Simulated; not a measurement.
# BaAl: a trial structure relaxed, part 2 of 2

Where does BaAl go from the start given, FeS type (P4/nmm, No. 129)?

DFT PBE, scalar-relativistic, plane waves, PAW. The steps go on from the part before.

## (4) Full relaxation

File input.yaml:

```yaml
crystal:
  lattice:
    - [4.0340028265, 0.0, 0.0]
    - [0.0, 4.0340028265, 0.0]
    - [0.0, 0.0, 4.30116769]
  atoms:
    - { symbol: Ba, position: [0.0, 0.0, 0.0] }
    - { symbol: Al, position: [0.5, 0.5, 0.5] }
basis:
  ecutwfc: 420
kpoints:
  mp_grid: { grid: [14, 14, 14] }
hamiltonian:
  xc: pbe
scf:
  occupations: { method: gaussian, width: 0.1 }
output:
  forces: true
  stress: true
  eigenvalues: true
relax:
  adjacent_minimum: "off"
  f_tol: 0.01
  max_steps: 80
  cell: { stress_tol: 0.05 }
```

Command:

```
$ dft run input.yaml --threads 1 --pin off --max-ram 2560MiB --backend cpu --events-out ev --progress --plain --runs-dir out
```

What it wrote:

```text
Warning: RAYON_NUM_THREADS=1 ignored (pool sized by the plan → 1); use --threads N
Engine: dft, aarch64-unknown-linux-gnu
Pseudopotentials: kind: paw
Pseudopotential: Ba, paw, valence charge 10, recommended cutoff 420 eV (normal), Ba.paw
Pseudopotential: Al, paw, valence charge 3, recommended cutoff 420 eV (normal), Al.paw
Functional definition: PBE
  parameter kappa = 0.804
  parameter beta = 0.06672455060314922
  exchange = pbe_x(kappa = kappa, mu = beta*pi^2/3)
  correlation = pbe_c(beta = beta)
Crystal: 2 atoms, lattice volume = 69.994 Å³
Basis set: ecut = 420 eV, 1375 PW (Γ), exchange–correlation on 54×54×60 points (8 copies of the dense FFT grid, shifted against one another)
Bands: 11, of which v1, the nominal top of the filled ones, is band 7 counted from 1 (6 counted from 0)
Symmetry: 16 space group operations
Space group: P4/mmm (ITA 123), of the structure as read, at distance tolerance 4.1e-5 Å
k-points: 288 of 2744
Non-local potential: Ba, projectors of the file, l = 0: 3, l = 1: 2, l = 2: 2, l = 3: 2
Non-local potential: Al, projectors of the file, l = 0: 2, l = 1: 2, l = 2: 1
PAW form: soft (Blöchl's): semilocal exchange-correlation on the pseudo side does not see the compensation charge
PAW one-centre angular grid: Ba, 194 points (default); XC on 64 Gauss nodes
PAW one-centre angular grid: Al, 110 points (default); XC on 64 Gauss nodes
Initial density: superposition of atomic densities (neutral atoms: chi_scale 0, normalization atom), corrected by the library's trained network
Initial wavefunctions: pseudopotential atomic-orbital guess
Functional: x = pbe(κ = 0.804, μ = 0.2195149727645171), c = pbe(β = 0.06672455060314922)
SCF iter   1: F=—  HF=-6487.090205 eV  |F-HF|=—  |Δ(HF+E_count)|=         —  Δρ=1.10e-3  dr2=1.61e-3  ethr=1.77e-3  ⟨swp⟩=7.7  Hψ=27153  notcnv=0
preconditioner: auto → none  [metal: Δε(μ)=0.003 eV  Ē_g=10.628 eV  σ=0.100 eV  W_gap=0.02  n_scr=6 (ndim 8)  ℏωp=14.7 eV  f_vac=0.000  D(μ)=2.02/eV (n_scr^D=18)  sad-step TF]
SCF iter   2: F=—  HF=-6487.090308 eV  |F-HF|=—  |Δ(HF+E_count)|=   1.02e-4  Δρ=7.09e-4  dr2=6.16e-4  ethr=1.24e-5  ⟨swp⟩=2.5  Hψ=7019  notcnv=0
SCF iter   3: F=—  HF=-6487.090346 eV  |F-HF|=—  |Δ(HF+E_count)|=   3.86e-5  Δρ=2.10e-4  dr2=4.94e-5  ethr=4.74e-6  ⟨swp⟩=2.1  Hψ=4789  notcnv=0
SCF iter   4: F=—  HF=-6487.090329 eV  |F-HF|=—  |Δ(HF+E_count)|=   1.76e-5  Δρ=6.47e-5  dr2=3.87e-6  ethr=3.80e-7  ⟨swp⟩=2.5  Hψ=5037  notcnv=0
SCF iter   5: F=—  HF=-6487.090328 eV  |F-HF|=—  |Δ(HF+E_count)|=   8.69e-7  Δρ=1.42e-5  dr2=3.65e-7  ethr=2.98e-8  ⟨swp⟩=2.5  Hψ=5089  notcnv=0
SCF iter   6: F=-6487.090328 eV  HF=-6487.090328 eV  |F-HF|=2.64e-8  |Δ(HF+E_count)|=   1.08e-7  Δρ=5.43e-6  dr2=4.18e-8  ethr=7.69e-10  ⟨swp⟩=6.0  Hψ=18250  notcnv=0
SCF 1 converged in 6 iterations: F = -6487.090328 eV  dr2 = 4.18e-8
relax step   1: F+E_penalty+E_count = -6487.09032757 eV  Δ(F+E_penalty+E_count) = +0.000e0 eV  max|allowed force component| = 4.598e-30 eV/Å  Δτ_max = 0.0000 Å  P = +0.278 GPa  Ω = 69.994 Å³  (6 SCF iters, dr2 threshold 1.00e-7 eV, accepted)
Crystal: 2 atoms, lattice volume = 70.466 Å³
Basis set: ecut = 420 eV, 1383 PW (Γ), exchange–correlation on 54×54×60 points (8 copies of the dense FFT grid, shifted against one another)
Initial density: handed on by an earlier stage of this run
Initial wavefunctions: those handed on with the density
iter 1 solved again at ethr=1.86e-6 eV; its pass at ethr=3.10e-3 eV (dr2=2.41e-4 eV) is discarded
SCF iter   1: F=—  HF=-6487.095092 eV  |F-HF|=—  |Δ(HF+E_count)|=         —  Δρ=4.32e-4  dr2=2.75e-4  ethr=1.86e-6  ⟨swp⟩=2.5  Hψ=30436  notcnv=0
preconditioner: auto → none  [metal: Δε(μ)=0.009 eV  Ē_g=10.647 eV  σ=0.100 eV  W_gap=0.05  n_scr=6 (ndim 8)  ℏωp=14.7 eV  f_vac=0.000  D(μ)=1.97/eV (n_scr^D=18)]
SCF iter   2: F=—  HF=-6487.095025 eV  |F-HF|=—  |Δ(HF+E_count)|=   6.67e-5  Δρ=1.38e-4  dr2=9.40e-6  ethr=1.86e-6  ⟨swp⟩=2.3  Hψ=3943  notcnv=0
SCF iter   3: F=—  HF=-6487.095040 eV  |F-HF|=—  |Δ(HF+E_count)|=   1.49e-5  Δρ=5.73e-5  dr2=1.56e-6  ethr=7.23e-8  ⟨swp⟩=2.3  Hψ=4591  notcnv=0
SCF iter   4: F=-6487.095042 eV  HF=-6487.095042 eV  |F-HF|=4.05e-8  |Δ(HF+E_count)|=   2.01e-6  Δρ=8.36e-6  dr2=9.01e-8  ethr=1.54e-9  ⟨swp⟩=4.8  Hψ=18845  notcnv=0
SCF 2 converged in 4 iterations: F = -6487.095042 eV  dr2 = 9.01e-8
relax step   2: F+E_penalty+E_count = -6487.09504188 eV  Δ(F+E_penalty+E_count) = -4.714e-3 eV  max|allowed force component| = 3.698e-32 eV/Å  Δτ_max = 0.0000 Å  P = +0.129 GPa  Ω = 70.466 Å³  energy of the carried Pulay correction = -4.408e-5 eV  (4 SCF iters, dr2 threshold 2.00e-7 eV, accepted)
Crystal: 2 atoms, lattice volume = 71.179 Å³
Basis set: ecut = 420 eV, 1357 PW (Γ), exchange–correlation on 54×54×60 points (8 copies of the dense FFT grid, shifted against one another)
iter 1 solved again at ethr=1.85e-5 eV; its pass at ethr=3.10e-3 eV (dr2=2.41e-3 eV) is discarded
SCF iter   1: F=—  HF=-6487.101325 eV  |F-HF|=—  |Δ(HF+E_count)|=         —  Δρ=1.36e-3  dr2=2.52e-3  ethr=1.85e-5  ⟨swp⟩=2.3  Hψ=34670  notcnv=0
preconditioner: auto → none  [metal: Δε(μ)=0.002 eV  Ē_g=10.614 eV  σ=0.100 eV  W_gap=0.01  n_scr=6 (ndim 8)  ℏωp=14.6 eV  f_vac=0.000  D(μ)=1.89/eV (n_scr^D=18)]
SCF iter   2: F=—  HF=-6487.100793 eV  |F-HF|=—  |Δ(HF+E_count)|=   5.32e-4  Δρ=4.63e-4  dr2=1.09e-4  ethr=1.85e-5  ⟨swp⟩=2.3  Hψ=4096  notcnv=0
SCF iter   3: F=—  HF=-6487.100911 eV  |F-HF|=—  |Δ(HF+E_count)|=   1.18e-4  Δρ=1.83e-4  dr2=1.64e-5  ethr=8.38e-7  ⟨swp⟩=2.2  Hψ=4898  notcnv=0
SCF iter   4: F=-6487.100935 eV  HF=-6487.100935 eV  |F-HF|=1.31e-8  |Δ(HF+E_count)|=   2.39e-5  Δρ=1.25e-5  dr2=1.09e-7  ethr=1.54e-9  ⟨swp⟩=7.9  Hψ=25772  notcnv=0
SCF 3 converged in 4 iterations: F = -6487.100935 eV  dr2 = 1.09e-7
relax step   3: F+E_penalty+E_count = -6487.10093532 eV  Δ(F+E_penalty+E_count) = -5.893e-3 eV  max|allowed force component| = 1.926e-33 eV/Å  Δτ_max = 0.0000 Å  P = -0.095 GPa  Ω = 71.179 Å³  energy of the carried Pulay correction = -1.224e-4 eV  (4 SCF iters, dr2 threshold 2.00e-7 eV, accepted)
Crystal: 2 atoms, lattice volume = 70.706 Å³
iter 1 solved again at ethr=1.48e-7 eV; its pass at ethr=3.10e-3 eV (dr2=1.92e-5 eV) is discarded
SCF iter   1: F=—  HF=-6487.101076 eV  |F-HF|=—  |Δ(HF+E_count)|=         —  Δρ=1.41e-4  dr2=1.99e-5  ethr=1.48e-7  ⟨swp⟩=3.0  Hψ=31591  notcnv=0
preconditioner: auto → none  [metal: Δε(μ)=0.005 eV  Ē_g=10.646 eV  σ=0.100 eV  W_gap=0.03  n_scr=6 (ndim 8)  ℏωp=14.6 eV  f_vac=0.000  D(μ)=1.88/eV (n_scr^D=18)]
SCF iter   2: F=—  HF=-6487.101095 eV  |F-HF|=—  |Δ(HF+E_count)|=   1.89e-5  Δρ=5.45e-5  dr2=1.83e-6  ethr=1.48e-7  ⟨swp⟩=2.1  Hψ=3970  notcnv=0
SCF iter   3: F=—  HF=-6487.101095 eV  |F-HF|=—  |Δ(HF+E_count)|=   3.30e-7  Δρ=1.30e-5  dr2=8.29e-8  ethr=1.40e-8  ⟨swp⟩=2.6  Hψ=5075  notcnv=0
SCF iter   4: F=-6487.101095 eV  HF=-6487.101095 eV  |F-HF|=7.97e-10  |Δ(HF+E_count)|=   8.85e-8  Δρ=3.09e-6  dr2=8.10e-9  ethr=3.26e-10  ⟨swp⟩=7.8  Hψ=21026  notcnv=0
SCF 4 converged in 4 iterations: F = -6487.101095 eV  dr2 = 8.10e-9
relax step   4: F+E_penalty+E_count = -6487.10109508 eV  Δ(F+E_penalty+E_count) = -1.598e-4 eV  max|allowed force component| = 2.219e-31 eV/Å  Δτ_max = 0.0000 Å  P = +0.064 GPa  Ω = 70.706 Å³  energy of the carried Pulay correction = -8.344e-5 eV  (4 SCF iters, dr2 threshold 4.24e-8 eV, accepted)
Crystal: 2 atoms, lattice volume = 70.899 Å³
iter 1 solved again at ethr=6.15e-8 eV; its pass at ethr=3.10e-3 eV (dr2=7.99e-6 eV) is discarded
SCF iter   1: F=—  HF=-6487.101113 eV  |F-HF|=—  |Δ(HF+E_count)|=         —  Δρ=7.98e-5  dr2=7.45e-6  ethr=6.15e-8  ⟨swp⟩=3.1  Hψ=31254  notcnv=0
preconditioner: auto → none  [metal: Δε(μ)=0.007 eV  Ē_g=10.644 eV  σ=0.100 eV  W_gap=0.04  n_scr=6 (ndim 8)  ℏωp=14.6 eV  f_vac=0.000  D(μ)=1.88/eV (n_scr^D=18)]
SCF iter   2: F=—  HF=-6487.101136 eV  |F-HF|=—  |Δ(HF+E_count)|=   2.30e-5  Δρ=2.91e-5  dr2=4.93e-7  ethr=5.73e-8  ⟨swp⟩=2.1  Hψ=4104  notcnv=0
SCF iter   3: F=—  HF=-6487.101136 eV  |F-HF|=—  |Δ(HF+E_count)|=   2.26e-7  Δρ=9.59e-6  dr2=4.45e-8  ethr=3.79e-9  ⟨swp⟩=2.7  Hψ=5036  notcnv=0
SCF iter   4: F=-6487.101136 eV  HF=-6487.101136 eV  |F-HF|=9.23e-10  |Δ(HF+E_count)|=   5.72e-8  Δρ=1.23e-6  dr2=8.37e-10  ethr=1.73e-10  ⟨swp⟩=6.7  Hψ=18720  notcnv=0
SCF 5 converged in 4 iterations: F = -6487.101136 eV  dr2 = 8.37e-10
relax step   5: F+E_penalty+E_count = -6487.10113605 eV  Δ(F+E_penalty+E_count) = -4.097e-5 eV  max|allowed force component| = 1.233e-31 eV/Å  Δτ_max = 0.0000 Å  P = -0.001 GPa  Ω = 70.899 Å³  energy of the carried Pulay correction = -9.783e-5 eV  (4 SCF iters, dr2 threshold 2.25e-8 eV, accepted)
Basis set: ecut = 420 eV, 1357 PW (Γ), exchange–correlation on 60×60×60 points (8 copies of the dense FFT grid, shifted against one another)
Initial wavefunctions: pseudopotential atomic-orbital guess (no wavefunctions were taken with the density)
iter 1 solved again at ethr=1.93e-7 eV; its pass at ethr=3.10e-3 eV (dr2=2.51e-5 eV) is discarded
SCF iter   1: F=—  HF=-6487.101311 eV  |F-HF|=—  |Δ(HF+E_count)|=         —  Δρ=2.18e-5  dr2=3.51e-8  ethr=1.93e-7  ⟨swp⟩=3.4  Hψ=36408  notcnv=0
preconditioner: auto → none  [metal: Δε(μ)=0.008 eV  Ē_g=10.644 eV  σ=0.100 eV  W_gap=0.05  n_scr=6 (ndim 8)  ℏωp=14.6 eV  f_vac=0.000  D(μ)=1.88/eV (n_scr^D=18)]
SCF iter   2: F=—  HF=-6487.101334 eV  |F-HF|=—  |Δ(HF+E_count)|=   2.30e-5  Δρ=1.10e-5  dr2=8.22e-9  ethr=2.70e-10  ⟨swp⟩=2.2  Hψ=5099  notcnv=0
SCF iter   3: F=—  HF=-6487.101335 eV  |F-HF|=—  |Δ(HF+E_count)|=   2.60e-7  Δρ=7.56e-7  dr2=2.46e-10  ethr=6.32e-11  ⟨swp⟩=2.0  Hψ=4811  notcnv=0
SCF iter   4: F=—  HF=-6487.101335 eV  |F-HF|=—  |Δ(HF+E_count)|=  7.91e-10  Δρ=1.67e-7  dr2=2.37e-11  ethr=1.89e-12  ⟨swp⟩=2.5  Hψ=4564  notcnv=0
SCF iter   5: F=-6487.101335 eV  HF=-6487.101335 eV  |F-HF|=9.09e-13  |Δ(HF+E_count)|=  1.55e-11  Δρ=4.41e-8  dr2=8.38e-13  ethr=1.00e-12  ⟨swp⟩=6.3  Hψ=14382  notcnv=0
SCF 6 converged in 5 iterations: F = -6487.101335 eV  dr2 = 8.38e-13
relax step   6: F+E_penalty+E_count = -6487.10133466 eV  Δ(F+E_penalty+E_count) = -1.986e-4 eV  max|allowed force component| = 6.163e-32 eV/Å  Δτ_max = 0.0000 Å  P = +0.003 GPa  Ω = 70.899 Å³  stress off target by 6.82e-3 GPa  SCF on the basis re-selected at this cell (its energy is not comparable with the rows above)  (5 SCF iters)
basis re-selected at this cell: Δ(F+E_penalty+E_count) = -1.986e-4 eV, ΔP = +0.004 GPa vs the last step (what re-selecting the basis moved, of the pressure what is left beyond the Pulay correction that the steps carried, after the strain that the cell walked since its last selection, with what the two solves' SCF thresholds leave and, on support functions, any second-order correction that the steps lacked; it is no measure of the basis error at this ecutwfc). The dense FFT grid was sized anew with the basis: this SCF ran on 30×30×30 points, the steps before it on 27×27×30, so part of this shift can come from that change (see relax.cell in the input reference). This SCF's stress stands 6.82e-3 GPa from its target on what of the cell is left free (relax.cell.stress_tol is 5.00e-2 GPa) and its largest allowed force component is 6.16e-32 eV/Å (relax.f_tol is 1.00e-2 eV/Å): within both
SCF converged after 5 iterations
Free energy (F): -6487.101335 eV
Harris-Foulkes:  -6487.101335 eV  (|F-HF|=9.09e-13)
Internal energy: -6487.091920 eV  (E = F + TS)
E sigma→0 (E₀):  -6487.096627 eV
Entropy (-TS):   -0.009415 eV (-4.707 meV/atom)
Fermi energy:    6.755191 eV
--- Per-component energies (eV) ---
  E_band       = -58.530241
  E_kinetic    = 187.632957
  E_local      = -331.631973  (includes V_loc(G=0)·N_el)
  E_nonlocal   = 68.143389
  E_hartree    = 109.278526
  E_xc         = -205.729976
  E_vxc        = -161.846658  (∫ρ·V_xc dr)
  E_paw        = -5693.096020  (= ΣΔE_a)
  E_vpaw       = -39.384996  (= ΣTr[D̂ρ^β])
  E_aug_tail   = -0.000004  (compensation charges beyond the density's cutoff)
  E_ewald      = -621.688819
  E_smearing   = -0.009415  (= −TS)
  E_closure    = -0.000000  (closes the sum)
  Σ components = -6487.101335   (vs F -6487.101335, Δ=0.00e0)
--- Forces (eV/Å), atoms counted from 1 ---
  atom   1  Ba     0.00000000     0.00000000     0.00000000
  atom   2  Al    -0.00000000     0.00000000     0.00000000
  max |Σ_I F_I| component: 4.93e-32 eV/Å
--- Stress (GPa, compression-positive) ---
        0.006819      -0.000000       0.000000
       -0.000000       0.006819       0.000000
        0.000000       0.000000      -0.004105
  P = ⅓ Tr σ = 0.0032 GPa (0.032 kbar)
--- Band table (eV; the first three rows and the last of 288) ---
  k-point 0: bands = ["-21.2259", "-6.2547", "-6.2537", "-6.2537", "0.9737", "7.1367", "7.1378", "9.2053", "9.2121", "9.2121", "11.4176"]
  k-point 1: bands = ["-21.2240", "-6.2867", "-6.2508", "-6.2508", "1.0345", "7.0956", "7.1705", "9.1158", "9.1158", "9.1184", "11.4440"]
  k-point 2: bands = ["-21.2188", "-6.3746", "-6.2427", "-6.2427", "1.2101", "6.8824", "7.2667", "8.8760", "8.8760", "9.0870", "11.5065"]
  k-point 287: bands = ["-21.1162", "-6.6281", "-6.6281", "-6.6262", "3.9824", "5.1095", "5.1097", "5.1097", "11.4908", "11.4954", "11.4954"]
--- Relaxed structure (5 steps of the walk, 5 accepted, 1 SCFs on fresh bases) ---
  F+E_penalty+E_count = -6487.10133466 eV   max|allowed force component| = 6.163e-32 eV/Å   (the final SCF, on the basis selected at the relaxed cell)
  cell:  # Å, volume = 70.8994 Å³
    - [4.1380203782066705, 1.6495487175308758e-33, -1.0934148343136629e-32]
    - [2.026588424395076e-33, 4.1380203782066705, -3.4375417024259504e-33]
    - [-1.1658297320199343e-32, -3.665204001934304e-33, 4.140544239675955]
  atoms:
    - { symbol: Ba, position: [-2.667443665814997e-35, 5.874553670835738e-36, -2.1863725119208966e-38] }
    - { symbol: Al, position: [0.5, 0.5, 0.5] }
```

Run time: 1.9 min. Hardware: 1 thread of Arm Neoverse V1, shared host; peak memory 0.51 GiB.

The steps of the relaxation:

```
step  energy from step 1 (eV/cell)  largest force component (eV/Å)  pressure (GPa)  volume (Å³)
   1                        0.0000                          0.0000            0.28        69.99
   2                       -0.0047                          0.0000            0.13        70.47
   3                       -0.0106                          0.0000           -0.09        71.18
   4                       -0.0108                          0.0000            0.06        70.71
   5                       -0.0108                          0.0000            0.00        70.90
   6                       -0.0110                          0.0000            0.00        70.90
```

Step 1 is the start. Step 6 repeats the geometry before it on a plane-wave basis chosen anew for that cell, so its energy need not be comparable with the rows above.

|  | before | after | change |
| --- | --- | --- | --- |
| a (Å) | 4.034 | 4.138 | +2.6 % |
| b (Å) | 4.034 | 4.138 | +2.6 % |
| c (Å) | 4.301 | 4.141 | -3.7 % |
| volume (Å³/atom) | 35.00 | 35.45 | +1.3 % |
| shortest distance (Å) | 3.572 | 3.584 | +0.3 % |
| space group (0.01 Å) | P4/mmm | Pm-3m | changed |

Forces and stress were held to the start's 16 operations: a distortion of lower symmetry was not tested.

## (5) Results

This closing draws on all 2 parts. Changes of volume or cell count from the first structure of part 1.

Formation energies count from the elements, computed with the same settings in runs not shown here.

```
                          quantity                                                                      value
                              cell  a = 4.139 Å, b = 4.139 Å, c = 4.139 Å, α = 90.00°, β = 90.00°, γ = 90.00°
                       space group                                                            Pm-3m (No. 221)
                            volume                                                              35.45 Å³/atom
                   gap on the mesh                                                               none (metal)
formation energy from the elements                                                             -0.027 eV/atom
```

What this shows: The structure ended in another space group than at the start: P4/nmm to Pm-3m. With -0.03 eV/atom it lies under the elements, which doesn't yet make it stable against other compounds of them.
